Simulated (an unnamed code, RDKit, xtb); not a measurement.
# C2H9NOSi2: which of the isomers drawn lies lowest?, part 2 of 2

A sample of isomers of C2H9NOSi2 is drawn. Aim: find which of them has the lowest free energy at 298.15 K, then its properties. The sample is small against all isomers, and the most stable one of this formula need not be in it.

xtb, the unnamed code and PySCF; isolated molecules.

## Step 10: c168c at MP2/def2-TZVPP

The input, input.yaml:

```yaml
crystal:
  periodic: [false, false, false]
  atoms:
    - {symbol: C, position_ang: [-0.913296, 0.391017, 2.656476]}
    - {symbol: C, position_ang: [0.364511, 0.680409, 2.927281]}
    - {symbol: N, position_ang: [1.198961, -0.591751, 0.406413]}
    - {symbol: O, position_ang: [3.012230, -0.108107, 2.552655]}
    - {symbol: Si, position_ang: [1.721609, 0.476674, 1.672797]}
    - {symbol: Si, position_ang: [1.248805, -0.388472, -1.321130]}
    - {symbol: H, position_ang: [-1.214459, 0.013451, 1.672156]}
    - {symbol: H, position_ang: [-1.713507, 0.517166, 3.394489]}
    - {symbol: H, position_ang: [0.617164, 1.055983, 3.927247]}
    - {symbol: H, position_ang: [2.098891, 1.747449, 0.983891]}
    - {symbol: H, position_ang: [3.832996, -0.230397, 2.066845]}
    - {symbol: H, position_ang: [0.823097, -1.479520, 0.735276]}
    - {symbol: H, position_ang: [-0.114574, -0.472022, -1.933710]}
    - {symbol: H, position_ang: [1.831544, 0.955945, -1.599897]}
    - {symbol: H, position_ang: [2.092519, -1.431686, -1.987048]}
basis:
  gaussian: {orbitals: def2-TZVPP}
correlation: {method: mp2, frozen_orbitals: {O: 1, C: 1, H: 0, Si: 5, "N": 1}}
```

The run is started by

```console
$ dft run input.yaml --threads 2 --pin off --max-ram 5220MiB --events-out events.jsonl --progress --plain --runs-dir runs
```

Standard output:

```text
Warning: RAYON_NUM_THREADS=2 ignored (pool sized by the plan → 2); use --threads N
Functional definition: HF
  name "HF"
  exchange = exact_x
  correlation = 0
1951 factors; integrals over basis functions are off by at most 1.3e-3 eV
mean field evaluation 1: about -21446.0561 eV, gradient 5.2e1 eV
mean field evaluation 2: about -21446.3912 eV, gradient 5.2e1 eV
mean field evaluation 4: about -21452.3000 eV, gradient 4.8e0 eV
mean field evaluation 8: about -21452.3887 eV, gradient 2.3e-1 eV
mean field -21452.38892514 eV, -788.3607520475 hartree, gradient 2.1e-6 eV, S^2 0.000000; 0 other end points of the search recorded, 0 dependent functions left out
14 core orbitals not correlated: weight in the atoms' cores, before any rotation towards them, 1.000 or more for the frozen orbitals, at most 0.000 for the correlated occupied ones
reference -21452.38892514 eV, -788.3607520475 hartree; 18, 18 occupied and 302, 302 virtual orbitals, 1951 factors
second order -27.81969426 eV of doubles, -0.00000000 eV of singles
Total energy: -21480.20861940 eV, -789.3831069548 hartree
```

It took 41 s on 2 threads of Intel Xeon at 2.50GHz (Skylake/Cascade Lake), shared host; peak memory 1.1 GiB.

## Step 11: c110d at CCSD(T)/def2-SVP

The input, input.yaml:

```yaml
basis:
  gaussian:
    orbitals: def2-SVP
crystal:
  periodic: [false, false, false]
  atoms:
    - {symbol: C, position_ang: [0.139337, -2.006833, 0.859862]}
    - {symbol: C, position_ang: [0.670488, -1.986226, -0.368876]}
    - {symbol: N, position_ang: [-1.578050, -0.250657, -1.297580]}
    - {symbol: O, position_ang: [-1.686554, 1.136786, 1.202687]}
    - {symbol: Si, position_ang: [-0.094864, -1.026688, -1.784381]}
    - {symbol: Si, position_ang: [-1.761669, 1.258244, -0.461752]}
    - {symbol: H, position_ang: [0.592589, -2.569699, 1.683838]}
    - {symbol: H, position_ang: [-0.779886, -1.455873, 1.093382]}
    - {symbol: H, position_ang: [1.591994, -2.558382, -0.545520]}
    - {symbol: H, position_ang: [0.855855, 0.035122, -2.235504]}
    - {symbol: H, position_ang: [-0.365605, -1.953797, -2.926141]}
    - {symbol: H, position_ang: [-2.398979, -0.851904, -1.291740]}
    - {symbol: H, position_ang: [-0.667911, 2.142132, -0.961423]}
    - {symbol: H, position_ang: [-3.118106, 1.800879, -0.726793]}
    - {symbol: H, position_ang: [-0.816596, 0.958755, 1.572874]}
correlation:
  method: ccsd_t
  frozen_orbitals: {O: 1, C: 1, H: 0, Si: 5, "N": 1}
```

The run is started by

```console
$ dft run input.yaml --threads 2 --pin off --max-ram 5220MiB --events-out events.jsonl --progress --plain --runs-dir runs
```

Standard output (excerpt; [...] marks lines left out):

```text
Warning: RAYON_NUM_THREADS=2 ignored (pool sized by the plan → 2); use --threads N
[... 2 set-up lines as earlier in the session ...]
[...]
1360 factors; integrals over basis functions are off by at most 1.1e-3 eV
[...]
mean field -21439.65438301 eV, -787.8927662558 hartree, gradient 2.5e-6 eV, S^2 0.000000; 0 other end points of the search recorded, 0 dependent functions left out
14 core orbitals not correlated: weight in the atoms' cores, before any rotation towards them, 1.000 or more for the frozen orbitals, at most 0.000 for the correlated occupied ones
reference -21439.65438301 eV, -787.8927662558 hartree; 18, 18 occupied and 105, 105 virtual orbitals, 1360 factors
second order -22.24189824 eV of doubles, -0.00000000 eV of singles
cycle   1  -23.26907807 eV  change    -1.0e0 eV  update   1.1e-1
[...]
cycle   9  -24.07260552 eV  change   -6.5e-6 eV  update   1.7e-5
perturbative correction -0.70206361 eV, -0.0258003619 hartree
Total energy: -21464.42905214 eV, -788.8032185537 hartree
```

It took 57 s on 2 threads of Intel Xeon at 2.50GHz (Skylake/Cascade Lake), shared host; peak memory 0.96 GiB.

For c168c the log finds that unrestricted Hartree-Fock orbitals lie lower, a sign to watch the closed-shell reference there.

## Step 12: Free energies and the winner

Energies in kcal/mol from c168c; G adds the thermal terms to the CCSD(T)/def2-SVP + MP2/def2-TZVPP - MP2/def2-SVP energy. The columns left of the relaxed level are at the tight-binding geometries.

| label | SMILES | spin | GFN2-xTB | HF/STO-3G | r2SCAN-D4/def2-SVP | PBE0-D3(BJ)/def2-SVP | HF/def2-SVP | MP2/def2-SVP | CCSD(T)/def2-SVP + MP2/def2-TZVPP - MP2/def2-SVP | G | share at equilibrium | T1 |
| --- | --- | --- | --- | --- | --- | --- | --- | --- | --- | --- | --- | --- |
| c168c | C=C[Si@@H](O)N[SiH3] | singlet | 0.0 | 0.0 | 0.0 | 0.0 | 0.0 | 0.0 | 0.0 | 0.0 | 85.0 % | 0.012 |
| c110d | C=C[SiH2]N[SiH2]O | singlet | -1.4 | 1.9 | 1.4 | 0.1 | 1.1 | 0.4 | 0.5 | 1.0 | 15.0 % | 0.012 |
| c554b | C=CN([SiH3])[SiH2]O | singlet | -15.9 | 5.5 | 8.5 | 9.2 | 12.8 | 9.8 | 12.5 | 12.6 | < 0.1 % | 0.012 |

Lowest found: c168c, `C=C[Si@@H](O)N[SiH3]`, a singlet. Bond lengths: C1–C2 1.338 Å, C2–Si5 1.859 Å, N3–Si5 1.737 Å, O4–Si5 1.668 Å, N3–Si6 1.740 Å, C1–H7 1.096 Å, C1–H8 1.096 Å, C2–H9 1.098 Å, Si5–H10 1.494 Å, O4–H11 0.962 Å, N3–H12 1.019 Å, Si6–H13 1.497 Å, Si6–H14 1.492 Å, Si6–H15 1.498 Å. Some angles: C1–C2–Si5 122.5°, C2–Si5–N3 109.9°, C2–Si5–O4 104.3°, N3–Si5–O4 113.7°, Si5–N3–Si6 130.0°, C1–C2–H9 118.6°, Si5–C2–H9 119.0°, C2–C1–H7 121.2°, C2–C1–H8 122.4°, C2–Si5–H10 113.7°.

```xyz
15

C    -0.9133    0.3910    2.6565
C     0.3645    0.6804    2.9273
N     1.1990   -0.5918    0.4064
O     3.0122   -0.1081    2.5527
Si    1.7216    0.4767    1.6728
Si    1.2488   -0.3885   -1.3211
H    -1.2145    0.0135    1.6722
H    -1.7135    0.5172    3.3945
H     0.6172    1.0560    3.9272
H     2.0989    1.7474    0.9839
H     3.8330   -0.2304    2.0668
H     0.8231   -1.4795    0.7353
H    -0.1146   -0.4720   -1.9337
H     1.8315    0.9559   -1.5999
H     2.0925   -1.4317   -1.9870
```

## Step 13: Summary of results

What follows sums up all 2 parts.

| quantity | value |
| --- | --- |
| lowest structure found | C=C[Si@@H](O)N[SiH3], singlet |
| next finalist | C=C[SiH2]N[SiH2]O, singlet, 1.0 kcal/mol higher in G |
| share at equilibrium, among the finalists | 85.0 % |
| funnel | 14 starts, 14 minima at GFN2-xTB, 8 screening runs, 3 relaxed, 3 ranked |

The lowest structure found is `C=C[Si@@H](O)N[SiH3]`. Its margin of 1.0 kcal/mol is inside the likely error of CCSD(T)/def2-SVP + MP2/def2-TZVPP - MP2/def2-SVP with harmonic terms (about 1.5 kcal/mol), so the order of the first two is not settled. HF/STO-3G, r2SCAN-D4/def2-SVP, PBE0-D3(BJ)/def2-SVP, HF/def2-SVP and MP2/def2-SVP already put its bonding pattern lowest among the structures in one piece; GFN2-xTB favours the singlet C=CN([SiH3])[SiH2]O. 4 minima inside the window were never screened. The search is not exhaustive (a finite list of starts, one conformer a finalist), so a lower isomer can't be ruled out. Only 4 drawn patterns were tried, so whole families of isomers are missing, and the result ranks this sample alone.
